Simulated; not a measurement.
# 6 H2O + 1 SH2 in a periodic box: molecular dynamics, part 2 of 2

Purpose: to see how the packed molecules move, order and perhaps react. The start is relaxed first. Runs: 280 steps of 0.5 fs under a Langevin thermostat at 1000 K; 400 steps of 0.5 fs under a Langevin thermostat at 1000 K. The molecules were packed at random to 0.984 g/cm³.

DFT PBE+D3(BJ), plane waves, PAW, scalar-relativistic, no spin polarisation. Earlier steps stand in the parts before.

### Step 7. Snapshots as a file

Extended XYZ, with forces in eV/Å:

```xyz
21
Lattice="6.214 0.000 0.000 0.000 6.214 0.000 0.000 0.000 6.214" Properties=species:S:1:pos:R:3:forces:R:3 pbc="T T T" time_fs=28.0 T=764 dE=1.6741
O     5.822    1.163    0.884   -1.192    0.500    1.282
H     5.836    2.143    0.926   -0.197   -0.359   -0.010
H     5.240    0.858    1.677    0.723    0.488   -1.399
O     4.553    4.468    6.235   -2.100   -2.986   -0.489
H     3.949    5.177    6.043   -0.278    1.585   -0.090
H     3.744    3.754    6.041    2.311    1.148    0.538
O     1.055    3.752    2.636    0.545    2.661    0.849
H     0.926    4.194    3.516    0.340   -0.439   -0.839
H     0.652    2.932    2.792   -0.988   -2.496    0.352
O     2.389    2.888    5.631    0.564    0.433    0.267
H     1.546    3.369    5.624    0.014    0.051    0.242
H     2.232    1.976    5.368   -0.398   -0.241   -0.294
O     0.673    1.113    4.306   -0.221   -1.070   -0.050
H    -0.056    0.762    4.833   -1.216    1.104    0.903
H     0.911    0.193    4.113    1.342   -0.076   -0.923
O     1.188    5.346    0.498   -0.344    1.891   -0.262
H     0.836    6.306    0.269    0.516   -2.487    1.197
H     0.696    5.058    1.319    0.491    0.176   -1.115
S     3.576    6.032    3.019    0.559    0.828    1.068
H     2.602    5.983    2.134   -0.848    0.100   -0.949
H     4.050    4.900    2.528    0.376   -0.812   -0.277
21
Lattice="6.214 0.000 0.000 0.000 6.214 0.000 0.000 0.000 6.214" Properties=species:S:1:pos:R:3:forces:R:3 pbc="T T T" time_fs=56.0 T=1051 dE=2.2721
O     5.642    1.361    0.824    0.475    1.750   -0.561
H     5.670    2.350    0.928   -0.173   -0.953   -0.259
H     5.186    1.076    1.615   -0.374   -0.614    0.727
O     4.375    4.523    6.444   -2.337   -3.667    3.953
H     4.677    5.105    5.806   -0.229    2.147   -2.134
H     3.387    4.263    6.663    2.761    1.365   -1.740
O     1.056    3.942    2.836   -0.460    1.482   -0.791
H     0.429    3.532    3.404   -0.796   -0.903    0.977
H     1.854    3.442    2.862    1.014   -1.100    0.301
O     2.514    2.626    5.423   -0.903   -1.446   -0.197
H     2.280    3.543    5.402   -0.404    1.343    0.061
H     1.613    2.170    5.287    1.475    0.099   -0.090
O     0.696    0.834    4.510   -0.319    2.108   -2.098
H     0.053    0.989    5.180   -1.062   -0.486    1.564
H     1.212    0.075    4.679    0.806   -1.577    0.746
O     1.116    5.074    0.514    2.206    1.615    0.659
H     1.788    5.662    1.034   -1.826   -1.112   -1.450
H     0.755    4.578    1.272   -0.175   -0.180    0.181
S     3.557    6.248    3.274    0.440   -0.771    0.769
H     2.978    6.231    2.079   -0.166   -0.042   -0.423
H     3.665    4.860    3.332    0.046    0.943   -0.196
21
Lattice="6.214 0.000 0.000 0.000 6.214 0.000 0.000 0.000 6.214" Properties=species:S:1:pos:R:3:forces:R:3 pbc="T T T" time_fs=84.0 T=1072 dE=1.9847
O     5.296    1.623    0.718   -0.239    1.979   -0.515
H     4.818    2.502    0.867    0.803   -0.955   -0.763
H     5.063    1.148    1.502   -0.027   -0.841    0.974
O     4.416    4.618    6.668   -1.767   -0.572    0.711
H     4.828    4.984    5.886    0.027    0.039   -0.561
H     3.440    4.485    6.475    1.633    0.294    0.054
O     1.236    3.934    3.117   -3.156   -0.027   -1.130
H     1.078    2.983    3.112    0.163   -0.316    0.131
H     2.128    4.078    3.288    2.966    0.306    0.596
O     2.536    2.614    5.479   -0.149    0.707    0.005
H     2.009    3.446    5.393    0.009   -0.793    0.205
H     1.933    1.863    5.198    0.579    0.834   -0.016
O     0.916    0.699    4.794   -0.480    0.640   -1.724
H     0.398    1.186    5.452   -0.387   -0.625    0.872
H     1.506   -0.018    5.054   -0.238   -0.154    0.704
O     1.171    4.932    0.368    0.218   -0.640    1.165
H     0.719    5.805    0.377    0.134   -0.970    0.885
H     1.127    4.427    1.273   -0.244    1.565   -1.387
S     3.603    6.492    3.588    1.883   -1.572    2.092
H     3.682    6.768    2.342   -0.126    0.169   -2.158
H     4.860    5.766    3.573   -1.603    0.932   -0.141
21
Lattice="6.214 0.000 0.000 0.000 6.214 0.000 0.000 0.000 6.214" Properties=species:S:1:pos:R:3:forces:R:3 pbc="T T T" time_fs=112.0 T=1081 dE=2.1489
O     5.121    1.710    0.843   -0.374    0.218    1.079
H     4.514    1.724    0.074   -0.155    0.212    0.806
H     4.644    2.105    1.648    0.747   -0.625   -1.997
O     4.287    4.546    6.810    0.228    0.117    0.488
H     4.728    4.827    6.007    0.348    0.612   -0.463
H     3.765    3.816    6.419   -0.422   -0.101    0.061
O     1.468    3.887    3.188   -0.452   -0.772   -1.669
H     2.152    3.299    2.831   -0.168   -0.581   -0.184
H     1.997    4.331    3.824    0.736    1.188    1.497
O     2.551    3.017    5.666   -0.645   -1.167   -1.456
H     1.629    3.404    5.826    1.073   -0.440   -0.226
H     2.518    2.373    4.881   -0.306    0.673    1.529
O     0.863    0.542    4.933    1.901   -2.127   -3.082
H     0.422    0.846    5.653   -2.485    2.352    3.615
H     1.110   -0.318    5.357    0.302    0.353   -0.489
O     1.125    4.841    0.463    1.130   -1.396    2.983
H     0.288    4.859    0.948   -0.835    0.140   -0.220
H     1.668    4.463    1.283   -0.990    1.312   -2.020
S     3.728    6.536    3.855    0.744    0.838    1.099
H     3.427    6.388    2.593   -0.195   -0.076   -1.330
H     4.709    7.473    3.614   -0.181   -0.732   -0.023
21
Lattice="6.214 0.000 0.000 0.000 6.214 0.000 0.000 0.000 6.214" Properties=species:S:1:pos:R:3:forces:R:3 pbc="T T T" time_fs=140.0 T=598 dE=2.8157
O     4.961    1.613    0.878    0.244   -1.101    0.579
H     4.726    1.221    0.035   -0.108   -0.492   -0.463
H     5.048    2.518    0.636    0.264    1.478    0.164
O     4.318    4.433    6.975    0.445   -0.471   -0.258
H     4.378    5.327    6.589   -0.300   -0.585   -0.430
H     3.960    3.770    6.256   -0.297    1.776    0.915
O     1.622    3.779    3.229    1.359   -1.175   -0.500
H     2.453    3.470    2.751   -1.327    0.220    0.335
H     2.004    4.463    3.775    0.060    0.905    0.561
O     2.622    3.159    5.745   -1.609    0.058    0.289
H     1.880    3.695    6.156    0.935    0.116    0.766
H     2.124    2.958    4.941    0.472   -0.516   -1.190
O     0.679    0.577    5.182    0.648   -9.956   -2.804
H     0.596    1.397    5.296   -0.938   10.672    1.512
H     1.085    0.229    5.960    0.351   -0.791    0.978
O     0.797    4.814    0.942   -1.095    1.334    0.641
H    -0.203    4.592    1.039    1.390    0.320   -0.214
H     0.930    5.617    1.541   -0.197   -1.667   -0.737
S     3.861    6.718    3.902   -2.110   -2.335   -1.426
H     4.228    5.875    2.776   -0.288    1.176    1.606
H     4.944    7.385    3.917    2.101    1.035   -0.324
```

On run 1: Against a set 1000 K the second half averages 996 K with a spread of 122 K (in equilibrium 21 atoms would scatter by about 178 K, over a far longer run). Over the second half H atoms stand 1.3 Å (root mean square) from where they began, and the farthest move is 2.7 Å.

### Step 8. Run 2

400 steps of 0.5 fs under a Langevin thermostat at 1000 K, starting from the last frame of an earlier run, with new velocities.

The input, input.yaml:

```yaml
accuracy: low
crystal:
  lattice:
    - [6.214465, 0.0, 0.0]
    - [0.0, 6.214465, 0.0]
    - [0.0, 0.0, 6.214465]
  atoms:
    - { symbol: O, position: [0.79826426, 0.25957817, 0.14133873] }
    - { symbol: H, position: [0.76042703, 0.1964882, 0.0055519] }
    - { symbol: H, position: [0.81238334, 0.40517259, 0.10233594] }
    - { symbol: O, position: [0.6947972, 0.71327774, 1.12231825] }
    - { symbol: H, position: [0.70447352, 0.85721136, 1.06026168] }
    - { symbol: H, position: [0.63728056, 0.60658884, 1.00664129] }
    - { symbol: O, position: [0.26100951, 0.6080417, 0.51953626] }
    - { symbol: H, position: [0.39470527, 0.55835146, 0.44272052] }
    - { symbol: H, position: [0.32248989, 0.71818961, 0.60744397] }
    - { symbol: O, position: [0.42192189, 0.50824983, 0.92452243] }
    - { symbol: H, position: [0.30257495, 0.5946334, 0.99057571] }
    - { symbol: H, position: [0.34173786, 0.47601956, 0.79503573] }
    - { symbol: O, position: [0.10919489, 0.09290103, 0.83385377] }
    - { symbol: H, position: [0.09590147, 0.22474901, 0.85220261] }
    - { symbol: H, position: [0.17466464, 0.03680261, 0.95898026] }
    - { symbol: O, position: [0.12819396, 0.7746794, 0.15151901] }
    - { symbol: H, position: [-0.03262903, 0.73884993, 0.16722042] }
    - { symbol: H, position: [0.14959314, 0.90387058, 0.24800113] }
    - { symbol: S, position: [0.62130601, 1.08098212, 0.62785811] }
    - { symbol: H, position: [0.68029598, 0.94541072, 0.446768] }
    - { symbol: H, position: [0.79556044, 1.18839355, 0.63035528] }
basis:
  ecutwfc: 420.0
kpoints:
  mp_grid: { grid: [1, 1, 1] }
hamiltonian:
  xc: pbe
  dispersion: d3bj
scf:
  occupations: { method: fermi_dirac, width: 0.05 }
  lower_state_search: "off"
md:
  timestep: 0.5
  n_steps: 400
  ensemble: nvt_langevin
  temperature: 1000.0
  initial_velocities: maxwell_boltzmann
  seed: 529507
  friction: 0.02
```

Run with:

```console
$ dft run input.yaml --threads 1 --pin off --max-ram 3072MiB --backend cpu --events-out ev --progress --plain --runs-dir out
```

The log of the run, shortened:

```text
Warning: md: disabling space-group detection — thermal motion breaks the input geometry's symmetry, so no spatial operation reduces the k-mesh or symmetrises the density; time reversal is kept, so that k and −k are solved as one point where they differ and the mesh holds both, and exact [...]
Warning: RAYON_NUM_THREADS=1 ignored (pool sized by the plan → 1); use --threads N
[...]
Pseudopotentials: kind: paw
Pseudopotential: O, paw, valence charge 6, recommended cutoff 420 eV (normal), O.paw
Pseudopotential: H, paw, valence charge 1, recommended cutoff 420 eV (normal), H.paw
[...]
md step     4: t =     2.00 fs  T =  1182.9 K  F+E_penalty+E_count = -4530.16590497 eV  E_kin = 3.210875 eV  (8 SCF iters, 3 dispersion substeps)
[...]
md step     6: t =     3.00 fs  T =  1125.1 K  F+E_penalty+E_count = -4530.15387715 eV  E_kin = 3.054010 eV  (7 SCF iters, 3 dispersion substeps)
[...]
md step     8: t =     4.00 fs  T =  1055.0 K  F+E_penalty+E_count = -4529.93106418 eV  E_kin = 2.863737 eV  (7 SCF iters, 3 dispersion substeps)
md step     9: t =     4.50 fs  T =  1011.4 K  F+E_penalty+E_count = -4529.80913414 eV  E_kin = 2.745381 eV  (6 SCF iters, 3 dispersion substeps)
md step    10: t =     5.00 fs  T =   954.9 K  F+E_penalty+E_count = -4529.73899776 eV  E_kin = 2.592118 eV  (8 SCF iters, 3 dispersion substeps)
```

### Step 9. More of the same log: dynamics from the last frame of the run before

Output, continued, shortened:

```text
md step    11: t =     5.50 fs  T =   950.5 K  F+E_penalty+E_count = -4529.73496269 eV  E_kin = 2.580005 eV  (6 SCF iters, 3 dispersion substeps)
[...]
md step    25: t =    12.50 fs  T =  1193.1 K  F+E_penalty+E_count = -4530.29564540 eV  E_kin = 3.238738 eV  (7 SCF iters, 3 dispersion substeps)
[...]
md step    39: t =    19.50 fs  T =   915.3 K  F+E_penalty+E_count = -4529.54153939 eV  E_kin = 2.484504 eV  (7 SCF iters)
[...]
  atom   3  H      0.36565654     0.11811568     0.50608178
  atom   4  O      1.61928298     2.34641337     1.02291705
  atom   5  H      0.22020583    -0.90142793    -2.66549213
  atom   6  H     -1.68824439    -1.51921527     1.61180498
  atom   7  O      3.34210433     0.58008805     0.43177201
  atom   8  H     -2.87783641    -0.36587898    -1.03684685
[...]
--- MD trajectory: 400 steps, t = 0.0 → 200.0 fs ---
  final state: T = 1098.0 K   F+E_penalty+E_count = -4529.76988549 eV   E_kin = 2.980352 eV
```

Wall time 9.8 min (1 thread of Intel Xeon Platinum 8259CL at 2.50GHz (Skylake/Cascade Lake), shared host); peak memory 0.48 GiB.

### Step 10. The trajectory

The trajectory, every 21 steps (energies from step 0); msd is the mean square displacement from the start, the centre of mass held:

```tsv
time (fs)	T (K)	potential energy change (meV/atom)	msd H (Å²)	msd O (Å²)	msd S (Å²)
0.0	952	0.0	0.000	0.000	0.000
10.5	1136	-25.6	0.145	0.020	0.004
21.0	1019	-6.0	0.458	0.074	0.009
31.5	1146	-37.9	0.720	0.145	0.007
42.0	1080	-39.7	1.087	0.230	0.004
52.5	1067	-13.1	1.556	0.319	0.003
63.0	1331	-14.2	1.898	0.402	0.014
73.5	1282	-15.0	2.104	0.504	0.041
84.0	1210	-0.2	2.229	0.608	0.089
94.5	994	25.3	2.397	0.736	0.127
105.0	1329	-8.9	2.745	0.879	0.149
115.5	927	38.4	2.850	0.996	0.188
126.0	928	22.4	3.000	1.047	0.247
136.5	1168	-14.0	3.172	1.035	0.276
147.0	1617	-66.2	3.049	1.031	0.326
157.5	1127	-43.2	3.196	1.029	0.427
168.0	866	-27.5	3.600	1.103	0.520
178.5	891	-24.2	3.913	1.179	0.629
189.0	885	-11.9	3.909	1.283	0.736
199.5	1093	-15.8	3.851	1.426	0.820
200.0	1098	-15.8	3.830	1.433	0.824
```

time (fs), T (K) and a bar:
```
      0.0        952 ######
      8.5       1229 ####################
     17.5       1160 ################
     26.0       1166 #################
     35.0       1195 ##################
     43.5       1052 ###########
     52.0       1023 #########
     61.0       1350 ##########################
     69.5       1349 ##########################
     78.5       1304 #######################
     87.0       1277 ######################
     95.5       1058 ###########
    104.5       1426 #############################
    113.0       1131 ###############
    121.5        945 ######
    130.5        831 
    139.0       1140 ###############
    148.0       1439 ##############################
    156.5       1298 #######################
    165.0       1064 ############
    174.0       1012 #########
    182.5       1021 #########
    191.5       1056 ###########
    200.0       1098 #############
```

Pair distribution over the second half of the run:

```tsv
r (Å)	g H–H	g O–H	g O–O
0.68	0.00	0.00	0.00
0.84	0.00	3.22	0.00
1.00	0.00	13.18	0.00
1.16	0.03	1.23	0.00
1.32	0.25	0.07	0.00
1.48	1.63	0.07	0.00
1.64	1.54	0.43	0.00
1.80	0.74	0.79	0.00
1.96	0.89	0.87	0.00
2.12	1.03	0.44	0.07
2.28	1.19	0.62	0.22
2.44	0.97	0.66	0.46
2.60	0.75	0.77	1.51
2.76	0.85	0.86	2.66
2.92	0.94	0.79	1.77
```

First peaks of g(r) (not always the tallest), and, where a minimum follows, the mean number of second-named atoms round a first-named one up to the next minimum:

```tsv
pair	peak (Å)	height	minimum (Å)	neighbours
H–H	1.56	1.9	1.80	1.1
O–H	1.00	13.2	1.32	2.0
```

Maxima of the velocity power spectrum (cm⁻¹, relative height; resolution about 330 cm⁻¹): 210 (100), 3460 (31).

### Step 11. Snapshots as a file

Extended XYZ, with forces in eV/Å:

```xyz
21
Lattice="6.214 0.000 0.000 0.000 6.214 0.000 0.000 0.000 6.214" Properties=species:S:1:pos:R:3:forces:R:3 pbc="T T T" time_fs=40.0 T=1214 dE=-0.8981
O     5.046    1.597    0.766    0.463   -0.048    0.914
H     4.142    1.491    0.488   -1.060   -0.343   -0.916
H     4.833    1.897    1.674    0.812    0.057   -0.150
O     4.525    4.237    7.245    0.152    0.481    0.343
H     3.991    4.845    7.797    0.108   -0.340   -0.510
H     3.927    3.744    6.627   -0.319    0.275    0.486
O     1.697    3.553    3.454    0.840    0.703   -1.632
H     1.190    3.395    4.221   -1.594   -1.211    1.500
H     1.499    4.492    3.381    0.275    0.697   -0.568
O     2.324    3.091    5.984    1.175   -0.678    1.167
H     1.832    3.922    6.181   -0.290    0.284    0.097
H     2.514    3.026    5.045    0.210    0.523   -0.572
O     0.887    1.144    4.769   -0.967   -0.111   -1.782
H     1.607    1.352    5.327    1.717    0.624    0.858
H     0.311    0.818    5.440   -1.293   -0.684    0.985
O     0.807    5.149    0.477   -1.902   -1.331   -0.420
H    -0.169    4.776    0.636    1.527    0.601   -0.103
H     0.894    5.841    1.122    0.086    0.746    0.650
S     3.811    6.738    3.941   -2.415   -3.045   -1.377
H     4.291    5.454    4.278   -0.378    1.259   -0.228
H     4.781    7.316    4.466    2.852    1.543    1.257
21
Lattice="6.214 0.000 0.000 0.000 6.214 0.000 0.000 0.000 6.214" Properties=species:S:1:pos:R:3:forces:R:3 pbc="T T T" time_fs=80.0 T=1157 dE=0.0676
O     5.352    1.961    0.661   -3.208   -0.955    1.339
H     4.351    1.756    0.926    2.617    0.811   -0.870
H     5.854    1.759    1.458    0.151   -0.158    0.479
O     4.490    4.337    8.066    2.280   -1.103   -3.274
H     5.453    3.940    8.153   -2.744    1.139   -0.365
H     4.350    4.166    6.976    0.248    0.298    3.889
O     1.743    3.644    3.389   -0.606    2.255   -2.262
H     0.815    3.594    2.924    2.518    0.356    1.433
H     2.255    4.471    2.976   -1.446   -2.115    0.938
O     2.756    3.188    6.374    1.667   -1.117   -1.298
H     2.291    3.533    7.105   -1.143    0.903    1.571
H     2.338    3.544    5.588   -0.140    0.771   -0.497
O     0.672    1.792    4.938    2.998    1.062   -0.406
H     1.528    2.358    5.124   -2.251   -2.148   -0.886
H     0.133    2.089    5.685   -0.756   -0.203    0.069
O     0.695    5.345    0.354   -1.133    0.095    1.312
H    -0.056    5.922    0.647    0.443   -0.722    0.196
H     0.854    5.801   -0.458    0.766    0.732   -1.540
S     3.939    6.880    3.750    0.115   -0.425    0.568
H     4.110    5.902    4.688   -0.477    0.242   -0.067
H     5.204    6.540    3.428    0.099    0.280   -0.327
21
Lattice="6.214 0.000 0.000 0.000 6.214 0.000 0.000 0.000 6.214" Properties=species:S:1:pos:R:3:forces:R:3 pbc="T T T" time_fs=120.0 T=1038 dE=0.5607
O     5.166    2.032    0.994    1.506   -0.407   -0.562
H     4.327    2.430    0.783   -1.470    0.349   -0.208
H     5.060    1.469    1.771   -0.071   -0.162    0.330
O     4.663    4.557    8.765   -0.287   -1.928   -3.995
H     5.511    4.941    8.452   -0.403   -0.094    0.002
H     4.286    4.026    7.813    1.044    1.966    3.463
O     2.206    3.817    2.931    0.559    0.525    2.714
H     1.280    3.748    3.045   -1.917   -0.034    0.588
H     2.447    4.766    2.940   -0.215   -0.464   -0.118
O     2.763    3.441    7.059    3.116    0.953   -7.677
H     2.424    3.089    7.825   -2.267   -0.550    2.994
H     2.207    3.946    6.383    0.470   -0.838    1.999
O     0.454    1.793    4.898   -1.548    0.047    2.921
H     1.003    2.205    5.605    0.598    0.069   -0.782
H    -0.346    1.711    5.599    1.377   -0.058   -1.918
O     0.734    5.470    0.335    1.873    2.681    0.213
H     0.404    5.014   -0.417   -0.906   -0.757   -1.412
H     1.112    6.346   -0.104   -1.207   -2.007    0.902
S     3.888    6.993    3.680   -0.905    0.057   -0.008
H     3.637    5.912    4.455    0.289    0.106    0.084
H     3.683    6.143    2.594    0.365    0.546    0.468
21
Lattice="6.214 0.000 0.000 0.000 6.214 0.000 0.000 0.000 6.214" Properties=species:S:1:pos:R:3:forces:R:3 pbc="T T T" time_fs=160.0 T=1159 dE=-1.0386
O     4.963    2.058    0.954   -0.050    0.790   -1.214
H     4.168    2.672    1.054    0.469   -0.521   -0.246
H     5.081    1.560    1.754    0.003   -0.377    0.920
O     4.989    4.621    9.082   -0.732   -1.837   -0.502
H     5.449    4.660    8.197   -0.556   -0.518    0.814
H     4.389    3.762    9.123    1.752    2.318   -0.398
O     1.971    3.970    3.963   -0.867   -1.851   -0.515
H     1.051    3.587    3.975    0.908    0.141   -0.016
H     1.849    4.863    4.227   -0.015    1.827   -0.039
O     2.810    3.570    7.034    0.635    1.776   -0.675
H     2.315    3.500    7.873    0.028    0.666   -0.007
H     2.900    4.587    6.778   -0.427   -2.692    1.279
O     0.711    1.651    5.010   -2.012    1.664    3.078
H     1.601    1.784    5.382    0.120    0.164   -0.249
H     0.114    2.138    5.814    1.393   -1.934   -2.395
O     0.947    5.346    0.286    0.614    0.955   -2.954
H     1.371    4.604   -0.250   -0.885    0.561    0.993
H     0.929    6.082   -0.473   -0.458   -1.072    2.044
S     3.447    7.107    3.887    0.347    1.185    1.779
H     4.580    6.834    4.646   -0.779    0.354   -0.235
H     3.931    6.273    3.039    0.512   -1.597   -1.462
21
Lattice="6.214 0.000 0.000 0.000 6.214 0.000 0.000 0.000 6.214" Properties=species:S:1:pos:R:3:forces:R:3 pbc="T T T" time_fs=200.0 T=1098 dE=-0.3328
O     4.868    1.721    1.004   -2.546   -1.944   -0.152
H     3.988    1.167    0.842    1.896    1.662    0.214
H     5.241    1.117    1.669    0.366    0.118    0.506
O     5.489    4.572    9.236    1.619    2.346    1.023
H     5.490    4.178    8.402    0.220   -0.901   -2.666
H     4.925    4.041    9.738   -1.688   -1.519    1.612
O     1.717    3.493    4.543    3.342    0.580    0.432
H     0.872    3.386    4.198   -2.878   -0.366   -1.037
H     2.029    4.324    4.140   -0.127    0.073    0.172
O     2.817    3.862    7.408   -1.971    0.528    0.825
H     2.249    3.826    8.227    0.673    0.123   -1.135
H     3.614    3.452    7.661    1.815   -1.298    0.536
O     0.474    1.322    5.364   -1.622    1.426    2.882
H     0.964    1.973    5.956   -0.170   -0.560   -1.365
H    -0.329    1.222    6.095    1.739    0.162   -2.299
O     1.046    5.381    0.262    1.672   -2.740   -0.485
H     1.692    4.644   -0.143   -2.056    1.933    1.476
H     1.275    6.159   -0.265   -0.408    0.522   -0.394
S     3.263    7.129    3.906    1.184   -0.083    0.508
H     3.942    7.959    4.777   -0.516   -0.315   -0.484
H     4.396    6.334    3.866   -0.544    0.253   -0.170
```

On run 2: Against a set 1000 K the second half averages 1115 K with a spread of 170 K (in equilibrium 21 atoms would scatter by about 178 K, over a far longer run). Over the second half H atoms stand 1.8 Å (root mean square) from where they began, and the farthest move is 3.0 Å.

### Step 12. What came out

This closing draws on all 2 parts.

```
                                    quantity                                     value
                     relaxation of the start                  13 moves, 3.264 eV lower
                               run 1: length                       280 steps of 0.5 fs
     run 1: temperature, first and last step                             952 and 598 K
             run 1: temperature, second half            mean 996 K, from 598 to 1255 K
        run 1: potential energy, second half  +109 meV/atom from this run's first step
run 1: mean square displacement, second half                H 1.6, S 0.555, O 0.534 Å²
                               run 2: length                       400 steps of 0.5 fs
     run 2: temperature, first and last step                            952 and 1098 K
             run 2: temperature, second half           mean 1115 K, from 796 to 1617 K
        run 2: potential energy, second half   -18 meV/atom from this run's first step
run 2: mean square displacement, second half                  H 3.3, O 1.1, S 0.414 Å²
```

In words: Mean temperatures of the second halves: 996 K, 1115 K. In the last run: over the second half H atoms stand 1.8 Å (root mean square) from where they began, and the farthest move is 3.0 Å. 200 fs on 21 atoms is far too short and small for converged averages. The nuclei move classically, without zero-point motion, which matters most for hydrogen. Accuracy level and mesh were kept low to afford the steps.
